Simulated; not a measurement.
# 96-atom supercell of orthorhombic Pca2_1 HfO2 with displaced atoms

Aim: forces and frontier levels of a cell whose atoms are off their sites, by PBE and HSE06.

Program: an electronic-structure code, PAW, plane waves. These are calculated values, not measurements.

### 1 Starting point

96 atoms (32 Hf, 64 O); a = 10.457 Å, b = 10.035 Å, c = 10.083 Å, α = 90.00°, β = 90.00°, γ = 90.00°. All atoms were shaken off their sites by about 0.05 Å along each axis.

Plan of the steps: (2) PBE single point at the single k point (¼, ¼, ¼), on 1 × data-centre GPU with 4 threads; (3) HSE06 single point at the single k point (¼, ¼, ¼), on 1 × data-centre GPU with 4 threads.

### 2 Single point with PBE

Contents of in.yaml:

```yaml
crystal:
  lattice:
    - [10.456577, 0.000000, 0.000000]
    - [0.000000, 10.034553, 0.000000]
    - [0.000000, 0.000000, 10.083143]
  atoms:
    - { symbol: Hf, position: [0.016129, 0.139184, 0.130305] }
    - { symbol: Hf, position: [0.022170, 0.129416, 0.623406] }
    - { symbol: Hf, position: [0.016904, 0.633664, 0.135595] }
    - { symbol: Hf, position: [0.011722, 0.636746, 0.631903] }
    - { symbol: Hf, position: [0.516196, 0.133981, 0.118346] }
    - { symbol: Hf, position: [0.510243, 0.130652, 0.618051] }
    - { symbol: Hf, position: [0.515522, 0.633557, 0.124411] }
    - { symbol: Hf, position: [0.513872, 0.634626, 0.624291] }
    - { symbol: Hf, position: [0.481598, 0.366726, 0.371152] }
    - { symbol: Hf, position: [0.483002, 0.368235, 0.867123] }
    - { symbol: Hf, position: [0.477836, 0.872632, 0.371574] }
    - { symbol: Hf, position: [0.487330, 0.875329, 0.876422] }
    - { symbol: Hf, position: [0.985737, 0.369928, 0.371516] }
    - { symbol: Hf, position: [0.979929, 0.367590, 0.874638] }
    - { symbol: Hf, position: [0.989036, 0.864790, 0.375223] }
    - { symbol: Hf, position: [0.984587, 0.880111, 0.877007] }
    - { symbol: Hf, position: [0.270859, 0.368842, 0.129526] }
    - { symbol: Hf, position: [0.276075, 0.370040, 0.615003] }
    - { symbol: Hf, position: [0.258929, 0.863630, 0.126069] }
    - { symbol: Hf, position: [0.262239, 0.870449, 0.635540] }
    - { symbol: Hf, position: [0.772212, 0.362255, 0.121024] }
    - { symbol: Hf, position: [0.768615, 0.357830, 0.624438] }
    - { symbol: Hf, position: [0.761752, 0.866697, 0.123122] }
    - { symbol: Hf, position: [0.765738, 0.866544, 0.625732] }
    - { symbol: Hf, position: [0.233759, 0.133173, 0.382188] }
    - { symbol: Hf, position: [0.233181, 0.131902, 0.870618] }
    - { symbol: Hf, position: [0.231588, 0.639574, 0.374771] }
    - { symbol: Hf, position: [0.237597, 0.628881, 0.877631] }
    - { symbol: Hf, position: [0.731521, 0.131503, 0.367488] }
    - { symbol: Hf, position: [0.742541, 0.127344, 0.873202] }
    - { symbol: Hf, position: [0.729607, 0.635061, 0.372981] }
    - { symbol: Hf, position: [0.731713, 0.630776, 0.875244] }
    - { symbol: O, position: [0.186866, 0.032871, 0.051667] }
    - { symbol: O, position: [0.172050, 0.035470, 0.550949] }
    - { symbol: O, position: [0.176045, 0.529842, 0.060693] }
    - { symbol: O, position: [0.182786, 0.535294, 0.556669] }
    - { symbol: O, position: [0.685948, 0.037774, 0.059007] }
    - { symbol: O, position: [0.681756, 0.028507, 0.550234] }
    - { symbol: O, position: [0.679938, 0.539804, 0.064918] }
    - { symbol: O, position: [0.682137, 0.531082, 0.559678] }
    - { symbol: O, position: [0.314575, 0.465339, 0.305690] }
    - { symbol: O, position: [0.315897, 0.466960, 0.808597] }
    - { symbol: O, position: [0.315689, 0.954384, 0.309200] }
    - { symbol: O, position: [0.308556, 0.966768, 0.800333] }
    - { symbol: O, position: [0.816698, 0.465481, 0.300222] }
    - { symbol: O, position: [0.816780, 0.468141, 0.800921] }
    - { symbol: O, position: [0.807637, 0.966113, 0.292218] }
    - { symbol: O, position: [0.807986, 0.964444, 0.810707] }
    - { symbol: O, position: [0.437039, 0.460213, 0.055756] }
    - { symbol: O, position: [0.440413, 0.465440, 0.561091] }
    - { symbol: O, position: [0.425966, 0.958286, 0.048219] }
    - { symbol: O, position: [0.439044, 0.961320, 0.568359] }
    - { symbol: O, position: [0.933991, 0.464500, 0.056919] }
    - { symbol: O, position: [0.925397, 0.462908, 0.553587] }
    - { symbol: O, position: [0.932451, 0.960252, 0.060733] }
    - { symbol: O, position: [0.929027, 0.961598, 0.553498] }
    - { symbol: O, position: [0.074461, 0.030318, 0.301119] }
    - { symbol: O, position: [0.069009, 0.033510, 0.800996] }
    - { symbol: O, position: [0.063884, 0.540385, 0.299954] }
    - { symbol: O, position: [0.065275, 0.534684, 0.809520] }
    - { symbol: O, position: [0.565560, 0.028310, 0.304279] }
    - { symbol: O, position: [0.568358, 0.034710, 0.803665] }
    - { symbol: O, position: [0.566098, 0.537189, 0.309689] }
    - { symbol: O, position: [0.563411, 0.537273, 0.815392] }
    - { symbol: O, position: [0.382732, 0.224484, 0.245976] }
    - { symbol: O, position: [0.389819, 0.227431, 0.742662] }
    - { symbol: O, position: [0.378895, 0.731748, 0.239567] }
    - { symbol: O, position: [0.378900, 0.733236, 0.751179] }
    - { symbol: O, position: [0.885041, 0.228570, 0.252851] }
    - { symbol: O, position: [0.891447, 0.228785, 0.742816] }
    - { symbol: O, position: [0.878043, 0.728746, 0.255319] }
    - { symbol: O, position: [0.883901, 0.725563, 0.746162] }
    - { symbol: O, position: [0.134078, 0.276158, 0.260064] }
    - { symbol: O, position: [0.135229, 0.266390, 0.753644] }
    - { symbol: O, position: [0.132111, 0.767274, 0.254308] }
    - { symbol: O, position: [0.130042, 0.772491, 0.751436] }
    - { symbol: O, position: [0.628145, 0.265643, 0.243384] }
    - { symbol: O, position: [0.627429, 0.276257, 0.748291] }
    - { symbol: O, position: [0.629736, 0.774595, 0.242807] }
    - { symbol: O, position: [0.638622, 0.775776, 0.749347] }
    - { symbol: O, position: [0.131297, 0.269164, 0.500778] }
    - { symbol: O, position: [0.113024, 0.264628, 0.003387] }
    - { symbol: O, position: [0.113105, 0.773086, 0.499345] }
    - { symbol: O, position: [0.114839, 0.776826, 0.993395] }
    - { symbol: O, position: [0.619164, 0.270337, 0.492001] }
    - { symbol: O, position: [0.618091, 0.266227, 0.003265] }
    - { symbol: O, position: [0.623313, 0.775900, 0.501672] }
    - { symbol: O, position: [0.616225, 0.770599, 0.004160] }
    - { symbol: O, position: [0.381431, 0.233612, 0.503755] }
    - { symbol: O, position: [0.368317, 0.226490, 0.996772] }
    - { symbol: O, position: [0.363807, 0.729381, 0.494295] }
    - { symbol: O, position: [0.367875, 0.724875, 0.995237] }
    - { symbol: O, position: [0.866830, 0.222590, 0.496620] }
    - { symbol: O, position: [0.863061, 0.232439, 0.998163] }
    - { symbol: O, position: [0.864347, 0.726873, 0.501734] }
    - { symbol: O, position: [0.867219, 0.730838, 0.008107] }
  symmetry: { detect: false }
kpoints:
  mp_grid: { grid: [1, 1, 1], shift: [0.25, 0.25, 0.25] }
hamiltonian:
  xc: pbe
scf:
  occupations: { method: fermi_dirac, width: 0.01 }
output:
  forces: true
  eigenvalues: true
  populations: true
  eigenstates: { kpoints: [[0.25, 0.25, 0.25]], e_range: [-6.0, 6.0], localisation: true }
```

### 3 HSE06 on the same atoms

Changes to in.yaml since step 2:

```diff
@@ -106,3 +106,3 @@
 hamiltonian:
-  xc: pbe
+  xc: hse06
 scf:
```

Q: Predict the outcome of this session. Wanted: for each run, top filled to lowest empty; force change.

**Answer**, as computed:

```
level           time  top filled to lowest empty (eV)  force change (eV/Å rms)
  PBE     12 s (GPU)                             4.17                        0
HSE06  1.9 min (GPU)                             5.80                    0.070
```

**In words.** At the same k points, PBE gives a spacing 1.63 eV smaller than the 5.80 eV of HSE06. The HSE06 single point took about 9.6 times as long as the PBE one on the same kind of device. HSE06 forces are 3 % stiffer than those of PBE by the slope, and differ by 0.07 eV/Å rms. With one k point the spacing samples only the states that fold onto it, so it can exceed the gap over the zone.
